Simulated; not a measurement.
# AlC4: one candidate of a structure search, part 3 of 3

Where does this trial cell of AlC4 go when cell and atoms are let free?

DFT PBE, scalar-relativistic, plane waves, PAW.

## (5) Spin check on a coarse mesh

File input.yaml:

```yaml
crystal:
  lattice:
    - [-2.646057296, 2.646057296, 2.5348136318]
    - [2.646057296, -2.646057296, 2.5348136318]
    - [2.646057296, 2.646057296, -2.5348136318]
  atoms:
    - { symbol: Al, position: [0.0, 0.0, 0.0] }
    - { symbol: C, position: [0.3803030232, 0.0, 0.3803030232], spin: 1.0 }
    - { symbol: C, position: [0.0, 0.6196969768, 0.6196969768], spin: 1.0 }
    - { symbol: C, position: [0.6196969768, 0.0, 0.6196969768], spin: 1.0 }
    - { symbol: C, position: [0.0, 0.3803030232, 0.3803030232], spin: 1.0 }
basis:
  ecutwfc: 420
kpoints:
  mp_grid: { grid: [6, 6, 6] }
hamiltonian:
  xc: pbe
scf:
  occupations: { method: gaussian, width: 0.1 }
  lower_state_search: "off"
output:
  forces: true
  stress: true
  eigenvalues: true
  populations: true
magnetization:
  spin_polarized: true
```

Command:

```sh
dft run input.yaml --threads 1 --pin off --max-ram 2560MiB --backend cpu --events-out ev --progress --plain --runs-dir out
```

What it wrote, shortened:

```text
[...]
SCF converged after 14 iterations
Magnetization: 0.0000 μB (9.5000 up, 9.5000 down)
Absolute magnetization: 0.0000 μB (∫|ρ↑−ρ↓|, with the PAW one-centre terms)
Spin contamination: 0.0000 ħ² per cell (⟨S²⟩ above its minimum at these occupations)
[...]
  k-point 0 ↑: bands = ["-11.3817", "-9.1296", "-3.3252", "-2.4884", "-2.4884", "-0.9646", "1.2727", "1.2727", "2.1299", "3.7387", "4.6434", "6.0526", "6.0526", "8.3744", "8.8171", "11.0602", "11.3672"]
[...]
--- Löwdin populations: 5 sites ---
  site symbol       q [e]    m [muB]
     0     Al      2.0064    -0.0000
     1      C      4.2134     0.0000
     2      C      4.2134     0.0000
     3      C      4.2134     0.0000
     4      C      4.2134     0.0000
  spilling = 0.007362 (of n_electrons = 19.000000)
```

It took 6.7 s on 1 thread of Arm Neoverse V2, shared host; peak memory 0.34 GiB.

Per atom:

| atom | Löwdin electrons |
| --- | --- |
| Al1 | 2.01 |
| C2 | 4.21 |
| C3 | 4.21 |
| C4 | 4.21 |
| C5 | 4.21 |

The same cell is solved with trial moments on C. The largest site moment that stays is 0.00 μB and the cell's total 0.00 μB. The workflow keeps spin only above 0.25 μB on a site, so the next run goes without spin.

## (6) Final relaxation

The end of the coarse run is made exact in the group found at a tolerance of 0.06 Å and reduced to its primitive cell.

File input.yaml:

```yaml
crystal:
  lattice:
    - [-2.646057296, 2.646057296, 2.5348136318]
    - [2.646057296, -2.646057296, 2.5348136318]
    - [2.646057296, 2.646057296, -2.5348136318]
  atoms:
    - { symbol: Al, position: [0.0, 0.0, 0.0] }
    - { symbol: C, position: [0.3803030232, 0.0, 0.3803030232] }
    - { symbol: C, position: [0.0, 0.6196969768, 0.6196969768] }
    - { symbol: C, position: [0.6196969768, 0.0, 0.6196969768] }
    - { symbol: C, position: [0.0, 0.3803030232, 0.3803030232] }
basis:
  ecutwfc: 420
kpoints:
  mp_grid: { grid: [10, 10, 10] }
hamiltonian:
  xc: pbe
scf:
  occupations: { method: gaussian, width: 0.1 }
output:
  forces: true
  stress: true
  eigenvalues: true
  write_density: true
  write_potential: true
  elf: true
  volumetric_format: npy
relax:
  adjacent_minimum: "off"
  f_tol: 0.01
  max_steps: 80
  cell: { stress_tol: 0.05 }
```

Command:

```sh
dft run input.yaml --threads 1 --pin off --max-ram 2560MiB --backend cpu --events-out ev --progress --plain --runs-dir out
```

What it wrote:

```text
Warning: RAYON_NUM_THREADS=1 ignored (pool sized by the plan → 1); use --threads N
Engine: dft, aarch64-unknown-linux-gnu
Pseudopotentials: kind: paw
Pseudopotential: Al, paw, valence charge 3, recommended cutoff 420 eV (normal), Al.paw
Pseudopotential: C, paw, valence charge 4, recommended cutoff 420 eV (normal), C.paw
Functional definition: PBE
  parameter kappa = 0.804
  parameter beta = 0.06672455060314922
  exchange = pbe_x(kappa = kappa, mu = beta*pi^2/3)
  correlation = pbe_c(beta = beta)
Crystal: 5 atoms, lattice volume = 70.991 Å³
Basis set: ecut = 420 eV, 1377 PW (Γ), exchange–correlation on 64×64×64 points (8 copies of the dense FFT grid, shifted against one another)
Bands: 15, of which v1, the nominal top of the filled ones, is band 10 counted from 1 (9 counted from 0)
Symmetry: 16 space group operations
Space group: I4/mmm (ITA 139), of the structure as read, at distance tolerance 4.1e-5 Å
k-points: 102 of 1000
Non-local potential: Al, projectors of the file, l = 0: 2, l = 1: 2, l = 2: 1
Non-local potential: C, projectors of the file, l = 0: 2, l = 1: 2, l = 2: 1
PAW form: soft (Blöchl's): semilocal exchange-correlation on the pseudo side does not see the compensation charge
PAW one-centre angular grid: Al, 110 points (default); XC on 64 Gauss nodes
PAW one-centre angular grid: C, 110 points (default); XC on 64 Gauss nodes
Initial density: superposition of atomic densities (neutral atoms: chi_scale 0, normalization atom), corrected by the library's trained network
Initial wavefunctions: pseudopotential atomic-orbital guess
Functional: x = pbe(κ = 0.804, μ = 0.2195149727645171), c = pbe(β = 0.06672455060314922)
SCF iter   1: F=—  HF=-1534.200349 eV  |F-HF|=—  |Δ(HF+E_count)|=         —  Δρ=1.06e-2  dr2=1.14e-1  ethr=1.77e-3  ⟨swp⟩=6.1  Hψ=9258  notcnv=0
preconditioner: auto → Kerker (q_TF=auto, 2.190 Å⁻¹)  [metal: Δε(μ)=0.002 eV  Ē_g=9.791 eV  σ=0.100 eV  W_gap=0.01  n_scr=12 (ndim 8)  ℏωp=19.2 eV  f_vac=0.048  D(μ)=0.65/eV (n_scr^D=0)]
SCF iter   2: F=—  HF=-1534.176308 eV  |F-HF|=—  |Δ(HF+E_count)|=   2.40e-2  Δρ=5.97e-3  dr2=3.96e-2  ethr=6.01e-4  ⟨swp⟩=1.0  Hψ=2346  notcnv=0
SCF iter   3: F=—  HF=-1534.163252 eV  |F-HF|=—  |Δ(HF+E_count)|=   1.31e-2  Δρ=9.03e-4  dr2=8.57e-4  ethr=2.09e-4  ⟨swp⟩=2.0  Hψ=2604  notcnv=0
SCF iter   4: F=—  HF=-1534.163355 eV  |F-HF|=—  |Δ(HF+E_count)|=   1.03e-4  Δρ=2.58e-4  dr2=9.07e-5  ethr=4.51e-6  ⟨swp⟩=2.2  Hψ=2265  notcnv=0
SCF iter   5: F=—  HF=-1534.163468 eV  |F-HF|=—  |Δ(HF+E_count)|=   1.13e-4  Δρ=7.49e-5  dr2=6.69e-6  ethr=4.77e-7  ⟨swp⟩=2.0  Hψ=2365  notcnv=0  defer=30
SCF iter   6: F=—  HF=-1534.163479 eV  |F-HF|=—  |Δ(HF+E_count)|=   1.11e-5  Δρ=2.68e-5  dr2=1.27e-6  ethr=3.52e-8  ⟨swp⟩=2.0  Hψ=2107  notcnv=0  defer=39
SCF iter   7: F=—  HF=-1534.163482 eV  |F-HF|=—  |Δ(HF+E_count)|=   2.72e-6  Δρ=9.92e-6  dr2=1.28e-7  ethr=6.68e-9  ⟨swp⟩=2.0  Hψ=2186  notcnv=0  defer=43
SCF iter   8: F=-1534.163482 eV  HF=-1534.163482 eV  |F-HF|=9.09e-9  |Δ(HF+E_count)|=   2.07e-7  Δρ=2.47e-6  dr2=5.71e-9  ethr=5.26e-10  ⟨swp⟩=12.8  Hψ=10963  notcnv=0
SCF 1 converged in 8 iterations: F = -1534.163482 eV  dr2 = 5.71e-9
relax step   1: F+E_penalty+E_count = -1534.16348208 eV  Δ(F+E_penalty+E_count) = +0.000e0 eV  max|allowed force component| = 3.059e-2 eV/Å  Δτ_max = 0.0000 Å  P = +0.047 GPa  Ω = 70.991 Å³  (8 SCF iters, dr2 threshold 1.00e-7 eV, accepted)
Crystal: 5 atoms, lattice volume = 71.462 Å³
Basis set: ecut = 420 eV, 1401 PW (Γ), exchange–correlation on 64×64×64 points (8 copies of the dense FFT grid, shifted against one another)
Initial density: handed on by an earlier stage of this run
Initial wavefunctions: those handed on with the density
iter 1 solved again at ethr=3.14e-6 eV; its pass at ethr=3.10e-3 eV (dr2=5.97e-4 eV) is discarded
SCF iter   1: F=—  HF=-1534.163379 eV  |F-HF|=—  |Δ(HF+E_count)|=         —  Δρ=8.66e-4  dr2=4.88e-4  ethr=3.14e-6  ⟨swp⟩=2.1  Hψ=10699  notcnv=0
preconditioner: auto → Kerker (q_TF=auto, 2.188 Å⁻¹)  [metal: Δε(μ)=0.020 eV  Ē_g=9.814 eV  σ=0.100 eV  W_gap=0.11  n_scr=12 (ndim 8)  ℏωp=19.1 eV  f_vac=0.039  D(μ)=0.65/eV (n_scr^D=0)]
SCF iter   2: F=—  HF=-1534.163346 eV  |F-HF|=—  |Δ(HF+E_count)|=   3.30e-5  Δρ=4.69e-4  dr2=1.65e-4  ethr=2.57e-6  ⟨swp⟩=2.0  Hψ=2264  notcnv=0
SCF iter   3: F=—  HF=-1534.163361 eV  |F-HF|=—  |Δ(HF+E_count)|=   1.48e-5  Δρ=1.02e-4  dr2=1.71e-5  ethr=8.70e-7  ⟨swp⟩=2.6  Hψ=2514  notcnv=0
SCF iter   4: F=—  HF=-1534.163376 eV  |F-HF|=—  |Δ(HF+E_count)|=   1.43e-5  Δρ=3.93e-5  dr2=2.08e-6  ethr=9.02e-8  ⟨swp⟩=2.1  Hψ=2256  notcnv=0
SCF iter   5: F=-1534.163380 eV  HF=-1534.163380 eV  |F-HF|=6.05e-7  |Δ(HF+E_count)|=   4.00e-6  Δρ=1.28e-5  dr2=2.04e-7  ethr=2.63e-9  ⟨swp⟩=11.8  Hψ=12038  notcnv=0
SCF 2 converged in 5 iterations: F = -1534.163380 eV  dr2 = 2.04e-7
relax step   2: F+E_penalty+E_count = -1534.16338014 eV  Δ(F+E_penalty+E_count) = +1.019e-4 eV  max|allowed force component| = 2.782e-3 eV/Å  Δτ_max = 0.0003 Å  P = -0.094 GPa  Ω = 71.462 Å³  energy of the carried Pulay correction = -8.573e-4 eV  (5 SCF iters, dr2 threshold 5.00e-7 eV, accepted)
Crystal: 5 atoms, lattice volume = 71.354 Å³
iter 1 solved again at ethr=1.70e-7 eV; its pass at ethr=3.10e-3 eV (dr2=3.23e-5 eV) is discarded
SCF iter   1: F=—  HF=-1534.163602 eV  |F-HF|=—  |Δ(HF+E_count)|=         —  Δρ=1.89e-4  dr2=2.68e-5  ethr=1.70e-7  ⟨swp⟩=2.8  Hψ=10349  notcnv=0
preconditioner: auto → Kerker (q_TF=auto, 2.188 Å⁻¹)  [metal: Δε(μ)=0.022 eV  Ē_g=9.819 eV  σ=0.100 eV  W_gap=0.12  n_scr=12 (ndim 8)  ℏωp=19.2 eV  f_vac=0.036  D(μ)=0.65/eV (n_scr^D=0)]
SCF iter   2: F=—  HF=-1534.163618 eV  |F-HF|=—  |Δ(HF+E_count)|=   1.54e-5  Δρ=1.01e-4  dr2=8.74e-6  ethr=1.41e-7  ⟨swp⟩=1.9  Hψ=2316  notcnv=0
SCF iter   3: F=—  HF=-1534.163616 eV  |F-HF|=—  |Δ(HF+E_count)|=   1.28e-6  Δρ=2.07e-5  dr2=6.42e-7  ethr=4.60e-8  ⟨swp⟩=2.9  Hψ=2610  notcnv=0
SCF iter   4: F=—  HF=-1534.163617 eV  |F-HF|=—  |Δ(HF+E_count)|=   2.04e-7  Δρ=6.90e-6  dr2=6.89e-8  ethr=3.38e-9  ⟨swp⟩=2.2  Hψ=2250  notcnv=0
SCF iter   5: F=-1534.163617 eV  HF=-1534.163617 eV  |F-HF|=2.12e-8  |Δ(HF+E_count)|=   9.76e-8  Δρ=2.33e-6  dr2=7.51e-9  ethr=1.68e-10  ⟨swp⟩=9.3  Hψ=9547  notcnv=0
SCF 3 converged in 5 iterations: F = -1534.163617 eV  dr2 = 7.51e-9
relax step   3: F+E_penalty+E_count = -1534.16361668 eV  Δ(F+E_penalty+E_count) = -2.365e-4 eV  max|allowed force component| = 7.660e-5 eV/Å  Δτ_max = 0.0001 Å  P = -0.020 GPa  Ω = 71.354 Å³  energy of the carried Pulay correction = -6.601e-4 eV  (5 SCF iters, dr2 threshold 3.20e-8 eV, accepted)
Initial wavefunctions: pseudopotential atomic-orbital guess (no wavefunctions were taken with the density)
iter 1 solved again at ethr=6.20e-8 eV; its pass at ethr=3.10e-3 eV (dr2=1.18e-5 eV) is discarded
SCF iter   1: F=—  HF=-1534.164257 eV  |F-HF|=—  |Δ(HF+E_count)|=         —  Δρ=2.62e-5  dr2=7.18e-8  ethr=6.20e-8  ⟨swp⟩=3.5  Hψ=13635  notcnv=0
preconditioner: auto → Kerker (q_TF=auto, 2.188 Å⁻¹)  [metal: Δε(μ)=0.022 eV  Ē_g=9.818 eV  σ=0.100 eV  W_gap=0.12  n_scr=12 (ndim 8)  ℏωp=19.2 eV  f_vac=0.036  D(μ)=0.65/eV (n_scr^D=0)]
SCF iter   2: F=—  HF=-1534.164278 eV  |F-HF|=—  |Δ(HF+E_count)|=   2.07e-5  Δρ=1.40e-5  dr2=2.05e-8  ethr=3.78e-10  ⟨swp⟩=2.2  Hψ=2435  notcnv=0
SCF iter   3: F=—  HF=-1534.164278 eV  |F-HF|=—  |Δ(HF+E_count)|=   2.94e-7  Δρ=1.17e-6  dr2=1.41e-9  ethr=1.08e-10  ⟨swp⟩=2.0  Hψ=2496  notcnv=0
SCF iter   4: F=—  HF=-1534.164278 eV  |F-HF|=—  |Δ(HF+E_count)|=   3.46e-9  Δρ=5.21e-7  dr2=4.79e-10  ethr=7.40e-12  ⟨swp⟩=2.1  Hψ=2245  notcnv=0
SCF iter   5: F=-1534.164278 eV  HF=-1534.164278 eV  |F-HF|=1.00e-11  |Δ(HF+E_count)|=   1.49e-9  Δρ=1.02e-7  dr2=1.13e-11  ethr=1.00e-12  ⟨swp⟩=4.9  Hψ=7543  notcnv=0
SCF 4 converged in 5 iterations: F = -1534.164278 eV  dr2 = 1.13e-11
relax step   4: F+E_penalty+E_count = -1534.16427823 eV  Δ(F+E_penalty+E_count) = -6.615e-4 eV  max|allowed force component| = 1.709e-4 eV/Å  Δτ_max = 0.0000 Å  P = -0.006 GPa  Ω = 71.354 Å³  stress off target by 1.70e-2 GPa  SCF on the basis re-selected at this cell (its energy is not comparable with the rows above)  (5 SCF iters)
basis re-selected at this cell: Δ(F+E_penalty+E_count) = -6.615e-4 eV, ΔP = +0.014 GPa vs the last step (what re-selecting the basis moved, of the pressure what is left beyond the Pulay correction that the steps carried, after the strain that the cell walked since its last selection, with what the two solves' SCF thresholds leave and, on support functions, any second-order correction that the steps lacked; it is no measure of the basis error at this ecutwfc). This SCF's stress stands 1.70e-2 GPa from its target on what of the cell is left free (relax.cell.stress_tol is 5.00e-2 GPa) and its largest allowed force component is 1.71e-4 eV/Å (relax.f_tol is 1.00e-2 eV/Å): within both
SCF converged after 5 iterations
Free energy (F): -1534.164278 eV
Harris-Foulkes:  -1534.164278 eV  (|F-HF|=1.00e-11)
Internal energy: -1534.161023 eV  (E = F + TS)
E sigma→0 (E₀):  -1534.162651 eV
Entropy (-TS):   -0.003255 eV (-0.651 meV/atom)
Fermi energy:    3.133499 eV
--- Per-component energies (eV) ---
  E_band       = -50.545347
  E_kinetic    = 364.866468
  E_local      = -652.728681  (includes V_loc(G=0)·N_el)
  E_nonlocal   = 122.983155
  E_hartree    = 200.385779
  E_xc         = -226.030314
  E_vxc        = -258.715038  (∫ρ·V_xc dr)
  E_paw        = -862.278377  (= ΣΔE_a)
  E_vpaw       = -27.722769  (= ΣTr[D̂ρ^β])
  E_aug_tail   = 0.000021  (compensation charges beyond the density's cutoff)
  E_ewald      = -481.359074
  E_smearing   = -0.003255  (= −TS)
  E_closure    = 0.000000  (closes the sum)
  Σ components = -1534.164278   (vs F -1534.164278, Δ=0.00e0)
--- Forces (eV/Å), atoms counted from 1 ---
  atom   1  Al     0.00000000     0.00000000     0.00000000
  atom   2  C      0.00000000     0.00017086     0.00000000
  atom   3  C     -0.00017086     0.00000000     0.00000000
  atom   4  C     -0.00000000    -0.00017086    -0.00000000
  atom   5  C      0.00017086     0.00000000     0.00000000
  max |Σ_I F_I| component: 2.17e-18 eV/Å
--- Stress (GPa, compression-positive) ---
       -0.017003       0.000000       0.000000
        0.000000      -0.017003       0.000000
        0.000000      -0.000000       0.015606
  P = ⅓ Tr σ = -0.0061 GPa (-0.061 kbar)
--- Band table (eV; the first three rows and the last of 102) ---
  k-point 0: bands = ["-11.4068", "-9.2094", "-3.3736", "-2.5478", "-2.5478", "-0.9727", "1.2285", "1.2285", "2.0755", "3.6101", "4.6164", "6.0055", "6.0055", "8.3021", "8.7819"]
  k-point 1: bands = ["-11.3758", "-9.2268", "-3.7496", "-2.4510", "-2.2078", "-1.0223", "1.0607", "1.2027", "2.0365", "3.6290", "4.9346", "5.7390", "6.1924", "8.7199", "8.7504"]
  k-point 2: bands = ["-11.2915", "-9.2713", "-4.3432", "-2.1728", "-1.7044", "-1.1452", "0.7103", "1.0371", "2.0183", "3.6848", "5.2415", "5.7025", "6.7110", "8.5375", "9.6552"]
  k-point 101: bands = ["-10.7863", "-9.6282", "-3.5606", "-3.5606", "-3.0321", "-2.0409", "1.7235", "1.9031", "1.9031", "4.4622", "6.6217", "6.9816", "7.5901", "7.5901", "8.0951"]
--- Relaxed structure (3 steps of the walk, 3 accepted, 1 SCFs on fresh bases) ---
  F+E_penalty+E_count = -1534.16427823 eV   max|allowed force component| = 1.709e-4 eV/Å   (the final SCF, on the basis selected at the relaxed cell)
  cell:  # Å, volume = 71.3537 Å³
    - [-2.6446066341912955, 2.6446066341912955, 2.550553516448288]
    - [2.6446066341912955, -2.6446066341912955, 2.550553516448288]
    - [2.6446066341912955, 2.6446066341912955, -2.550553516448288]
  atoms:
    - { symbol: Al, position: [-7.682672164670755e-22, -2.30480164940123e-21, -3.0730688658683087e-21] }
    - { symbol: C, position: [0.3802381481597819, -2.3048016494012407e-21, 0.3802381481597819] }
    - { symbol: C, position: [-7.682672164670784e-22, 0.6197618518402181, 0.6197618518402181] }
    - { symbol: C, position: [0.6197618518402181, -2.3048016494012437e-21, 0.6197618518402181] }
    - { symbol: C, position: [-7.682672164670782e-22, 0.3802381481597819, 0.3802381481597819] }
```

Wall time 24 s (1 thread of Arm Neoverse V2, shared host); peak memory 0.39 GiB.

The steps of the relaxation:

```
step  energy from step 1 (eV/cell)  largest force component (eV/Å)  pressure (GPa)  volume (Å³)
   1                        0.0000                          0.0306            0.05        70.99
   2                        0.0001                          0.0028           -0.09        71.46
   3                       -0.0001                          0.0001           -0.02        71.35
   4                       -0.0008                          0.0002           -0.01        71.35
```

Step 1 is the start. Step 4 repeats the geometry before it on a plane-wave basis chosen anew for that cell, so its energy need not be comparable with the rows above.

Lengths and angles in the start's conventional setting:

|  | before | after | change |
| --- | --- | --- | --- |
| a (Å) | 5.292 | 5.289 | -0.1 % |
| b (Å) | 5.292 | 5.289 | -0.1 % |
| c (Å) | 5.070 | 5.101 | +0.6 % |
| volume (Å³/atom) | 14.20 | 14.27 | +0.5 % |
| shortest distance (Å) | 1.267 | 1.267 | 0.0 % |
| space group (0.01 Å) | I4/mmm | I4/mmm | same |

Forces and stress were held to the start's 16 operations: a distortion of lower symmetry was not tested.

Axes a, b and c in the maps are those of this run's conventional cell (a, b, c = 5.289, 5.289, 5.101 Å).

Density in a lattice plane of the grid's cell (edges 5.29 and 5.29 Å, at 0.000 of the third edge), which holds Al and C.

Ten even steps from ' ' (0.01 e/Å³) to '@' (2.68 e/Å³):
```
        ..::--++******######******++--::..      
        ....::----==============----::....      
......      ........::::..::::........      ....
::::....                                  ....::
====::..                                  ..::==
##**==::..                              ..::==**
##**==::..                              ..::==**
##**++--..                              ..--++**
@@%%++--..                              ..--++%%
@@%%++--..                              ..--++%%
@@%%++--..                              ..--++%%
##**++--..                              ..--++**
##**==::..                              ..::==**
##**==::..                              ..::==**
====::..                                  ..::==
::::....                                  ....::
......      ........::::..::::........      ....
        ....::----==============----::....      
        ..::--++******######******++--::..      
        ..::==**##**%%@@@@@@%%**##**==::..      
```
Columns run along the first of these edges and rows up along the second, over one cell in 24 and 20 even steps from the bottom left corner. Atoms in the plane (fractional): Al at (0.00, 0.00), C at (0.00, 0.38), C at (0.62, 0.00), C at (0.00, 0.62), C at (0.38, 0.00).

ELF in the same plane.

Values, 12 rows by 12 columns:
```
0.07 0.09 0.67 0.92 0.73 0.63 0.90 0.64 0.73 0.92 0.67 0.09
0.94 0.67 0.25 0.50 0.71 0.73 0.79 0.73 0.71 0.49 0.25 0.67
0.96 0.92 0.50 0.10 0.22 0.43 0.51 0.42 0.22 0.10 0.49 0.92
0.44 0.73 0.71 0.22 0.04 0.07 0.12 0.07 0.04 0.22 0.71 0.73
0.24 0.63 0.73 0.43 0.07 0.01 0.01 0.01 0.07 0.42 0.73 0.64
0.90 0.90 0.79 0.51 0.12 0.01 0.01 0.01 0.12 0.51 0.79 0.90
0.24 0.64 0.73 0.42 0.07 0.01 0.01 0.01 0.07 0.43 0.73 0.63
0.44 0.73 0.71 0.22 0.04 0.07 0.12 0.07 0.04 0.22 0.71 0.73
0.96 0.92 0.49 0.10 0.22 0.42 0.51 0.43 0.22 0.10 0.50 0.92
0.94 0.67 0.25 0.49 0.71 0.73 0.79 0.73 0.71 0.50 0.25 0.67
0.07 0.09 0.67 0.92 0.73 0.64 0.90 0.63 0.73 0.92 0.67 0.09
0.10 0.07 0.94 0.96 0.44 0.24 0.90 0.24 0.44 0.96 0.94 0.07
```
Columns run along the first of these edges and rows up along the second, over one cell in 12 and 12 even steps from the bottom left corner. Atoms in the plane (fractional): Al at (0.00, 0.00), C at (0.00, 0.38), C at (0.62, 0.00), C at (0.00, 0.62), C at (0.38, 0.00).

Both are smooth fields of the valence electrons: close to the nuclei they are not physical.

Outside the cores ELF peaks at 0.97 on the C–Al line, 0.8 Å from C; 0.90 on the C–C line, 0.7 Å from C.

## (7) Results

What follows sums up all 3 parts. Changes of volume or cell count from the first structure of part 1.

```
                              quantity                                                                      value
symmetry at the end (tolerance 0.05 Å)                                               space group I4/mmm (No. 139)
                     conventional cell  a = 5.289 Å, b = 5.289 Å, c = 5.101 Å, α = 90.00°, β = 90.00°, γ = 90.00°
                                volume                                                              14.27 Å³/atom
              energy over the elements                                                              +1.42 eV/atom
                       gap on the mesh                                                               none (metal)
```

**Reading.** The symmetry goes from space group I4/m (No. 87) to space group I4/mmm (No. 139), and the volume per atom grows by 22.4 % from the first guess. With a positive formation energy it can't be a ground state. No finished test with a distortion of lower symmetry is shown, so the end may be a saddle point. Other magnetic orders were not searched.
